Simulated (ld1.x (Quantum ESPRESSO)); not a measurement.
**A TM potential for Hf, from input to tests**

Do these settings give a usable potential? It is generated, then checked for transferability, scattering, ghosts and hardness.

The numbers are computed with ld1.x (Quantum ESPRESSO) 7.5 (PBE, scalar-relativistic, spin-unpolarised reference atom).

## (1) The design

The settings as typed:

```
element                        : hafnium (Hf, Z = 72)
type                           : norm-conserving Troullier–Martins (Kleinman–Bylander form)
frozen core                    : [Kr] 4d10 4f14
valence charge                 : 12
reference configuration        : 5s2 5p6 5d3 6s1 6p0
partial waves                  : 5s (bound): rc 1.80 bohr; 5d (bound): rc 1.95 bohr; 5p (bound): rc 1.60 bohr
occupied shells without a wave : 6s
local potential                : the p channel
core correction                : not asked for
```

## (2) Generation

Input file Hf.in:

```
 &input
   title='Hf', zed=72., rel=1, dft='PBE', iswitch=3,
   config='[Xe] 4f14 5d3 6s1 6p0',
   nld=3, rlderiv=2.15, eminld=-7.0, emaxld=5.0, deld=0.02
 /
 &inputp
   pseudotype=2, tm=.true., lloc=1,
   nlcc=.false.,
   file_pseudopw='Hf.UPF', file_wfcaegen='ae.wfc', file_wfcncgen='nc.wfc', file_beta='beta', file_chi='chi'
 /
3
5S  1  0   2.00   0.00  1.80  1.80  0.0
5D  3  2   3.00   0.00  1.95  1.95  0.0
5P  2  1   6.00   0.00  1.60  1.60  0.0
 &test
   configts(1)='5s2 5p6 5d3 6s1 6p0'
 /
```

Command:

```
$ ld1.x < Hf.in > Hf.out
```

The output, Hf.out (without the banner and most projector matrices):

```text
     Program LD1 v.7.5
     --------------------------- All-electron run ----------------------------

     Hf
     scalar relativistic calculation

     atomic number is 72.00
     dft =PBE   lsd =0 sic =0 latt =0  beta=0.20 tr2=1.0E-14
     Exchange-correlation= PBE
                           (   1   4   3   4   0   0   0)
     mesh =1271 r(mesh) =  99.31870 a.u. xmin = -7.00 dx = 0.01250
     1 Ry =  13.60569312 eV, c = 137.03599908

     n l     nl                  e(Ry)          e(Ha)          e(eV)
     1 0     1S 1( 2.00)     -4798.5168     -2399.2584    -65287.1464
     2 0     2S 1( 2.00)      -820.5458      -410.2729    -11164.0944
     2 1     2P 1( 6.00)      -720.4161      -360.2081     -9801.7609
     3 0     3S 1( 2.00)      -186.8886       -93.4443     -2542.7486
     3 1     3P 1( 6.00)      -156.9802       -78.4901     -2135.8248
     4 0     4S 1( 2.00)       -37.5727       -18.7863      -511.2023
     4 1     4P 1( 6.00)       -27.7624       -13.8812      -377.7265
     3 2     3D 1(10.00)      -121.6043       -60.8021     -1654.5106
     5 0     5S 1( 2.00)        -4.8236        -2.4118       -65.6280
     5 1     5P 1( 6.00)        -2.5208        -1.2604       -34.2975
     4 2     4D 1(10.00)       -15.0899        -7.5450      -205.3090
     4 3     4F 1(14.00)        -1.1368        -0.5684       -15.4673
     5 2     5D 1( 3.00)        -0.1460        -0.0730        -1.9868
     6 0     6S 1( 1.00)        -0.3482        -0.1741        -4.7369
     6 1     6P 1( 0.00)        -0.0939        -0.0470        -1.2782

     final scf error:  6.9E-15 reached in  28 iterations

     Etot =  -30156.252406 Ry,  -15078.126203 Ha, -410296.715970 eV

     Ekin =   33046.393428 Ry,   16523.196714 Ha,  449619.087804 eV
     Encl =  -74406.815227 Ry,  -37203.407614 Ha,-1012356.294242 eV
     Eh   =   11819.445539 Ry,    5909.722769 Ha,  160811.748882 eV
     Exc  =    -615.276145 Ry,    -307.638072 Ha,   -8371.258414 eV

     normalization and overlap integrals

     s(1S/1S) =  1.000000  <r> =   0.0190  <r2> =    0.0005  r(max) =   0.0120
     s(2S/2S) =  1.000000  <r> =   0.0804  <r2> =    0.0076  r(max) =   0.0679
     s(2P/2P) =  1.000000  <r> =   0.0717  <r2> =    0.0063  r(max) =   0.0556
     s(3S/3S) =  1.000000  <r> =   0.2086  <r2> =    0.0498  r(max) =   0.1917
     s(3P/3P) =  1.000000  <r> =   0.2085  <r2> =    0.0504  r(max) =   0.1893
     s(4S/4S) =  1.000000  <r> =   0.4682  <r2> =    0.2475  r(max) =   0.4375
     s(4P/4P) =  1.000000  <r> =   0.4976  <r2> =    0.2818  r(max) =   0.4599
     s(3D/3D) =  1.000000  <r> =   0.1890  <r2> =    0.0419  r(max) =   0.1550
     s(5S/5S) =  1.000000  <r> =   1.1366  <r2> =    1.4546  r(max) =   1.0109
     s(5P/5P) =  1.000000  <r> =   1.3479  <r2> =    2.0698  r(max) =   1.1599
     s(4D/4D) =  1.000000  <r> =   0.5351  <r2> =    0.3322  r(max) =   0.4716
     s(4F/4F) =  1.000000  <r> =   0.6782  <r2> =    0.5984  r(max) =   0.4542
     s(5D/5D) =  1.000000  <r> =   2.7044  <r2> =    9.4226  r(max) =   1.7304
     s(6S/6S) =  1.000000  <r> =   3.5435  <r2> =   14.3820  r(max) =   2.9619
     s(6P/6P) =  1.000000  <r> =   5.4124  <r2> =   34.3644  r(max) =   4.2560

     ------------------------ End of All-electron run ------------------------

     --------------------- Generating NC pseudopotential ---------------------

      Generating local pot.: lloc=1, matching radius rcloc =   1.6000

      Wfc   5S  rcut= 1.819  Using Troullier-Martins method

      Wfc   5D  rcut= 1.961  Using Troullier-Martins method

     ------------------- End of pseudopotential generation -------------------

     [... the all-electron block is printed once more ...]


     Computing logarithmic derivative in   2.15352
     Computing logarithmic derivative in   2.15352
     Computing the partial wave expansion
     R is outside the sphere for l=    0 j= 0.00
       no projector for channel:   1
     R is outside the sphere for l=    2 j= 0.00

     ---------------------- Testing the pseudopotential ----------------------

     Hf
     scalar relativistic calculation

     atomic number is 72.00   valence charge is 12.00
     dft =PBE   lsd =0 sic =0 latt =0  beta=0.20 tr2=1.0E-14
     mesh =1271 r(mesh) =  99.31870 xmin = -7.00 dx = 0.01250

     n l     nl             e AE (Ry)        e PS (Ry)    De AE-PS (Ry)
     1 0     5S   1( 2.00)       -4.82357       -4.83023        0.00665  !
     2 1     5P   1( 6.00)       -2.52082       -2.52661        0.00579  !
     3 2     5D   1( 3.00)       -0.14602       -0.14901        0.00298
     2 0     6S   1( 1.00)       -0.34816       -0.48206        0.13390  !
     3 1     6P   1( 0.00)       -0.09394       -0.09632        0.00238

     eps = 4.9E-15  iter = 19

     Etot =  -30156.252406 Ry,  -15078.126203 Ha, -410296.715970 eV
     Etotps =   -99.982475 Ry,     -49.991238 Ha,   -1360.330875 eV

     Ekin =      29.685355 Ry,      14.842677 Ha,     403.889825 eV
     Encl =    -195.617131 Ry,     -97.808565 Ha,   -2661.506654 eV
     Ehrt =      77.749197 Ry,      38.874598 Ha,    1057.831710 eV
     Ecxc =     -11.765713 Ry,      -5.882857 Ha,    -160.080682 eV
     Epseu=      -0.034182 Ry,      -0.017091 Ha,      -0.465074 eV

     ---------------------- End of pseudopotential test ----------------------
```

Wall time 4.5 s (1 thread, shared host). (Generation and the later configuration tests together.)

Partial waves on a coarse radial grid (AE all-electron, PS pseudo):

```
r (bohr)    5s AE   5s PS    5d AE   5d PS
   0.098   0.0805  0.1227   0.1571  0.0008
   0.195   0.2765  0.2435   0.0589  0.0062
   0.292  -0.3781  0.3627  -0.1575  0.0200
   0.390  -0.5870  0.4806  -0.2533  0.0454
   0.488  -0.3046  0.5946  -0.2176  0.0835
   0.585   0.1458  0.7016  -0.1106  0.1333
   0.682   0.5594  0.7994   0.0210  0.1929
   0.780   0.8600  0.8844   0.1522  0.2596
   0.878   1.0349  0.9496   0.2689  0.3286
   0.975   1.1054  0.9888   0.3659  0.3948
   1.072   1.1013  0.9980   0.4440  0.4554
   1.170   1.0473  0.9753   0.5054  0.5081
   1.268   0.9637  0.9228   0.5513  0.5507
   1.365   0.8666  0.8478   0.5838  0.5827
   1.463   0.7645  0.7580   0.6060  0.6051
   1.560   0.6660  0.6645   0.6193  0.6190
   1.658   0.5729  0.5728   0.6259  0.6258
   1.755   0.4893  0.4893   0.6271  0.6271
   1.852   0.4150  0.4150   0.6240  0.6240
   1.950   0.3493  0.3493   0.6177  0.6177
   2.047   0.2931  0.2931   0.6089  0.6089
   2.145   0.2445  0.2445   0.5982  0.5982
   2.242   0.2036  0.2036   0.5863  0.5863
   2.340   0.1688  0.1688   0.5733  0.5733
   2.438   0.1396  0.1396   0.5596  0.5596
   2.535   0.1154  0.1154   0.5455  0.5455
```

[end of part 1 of 2]
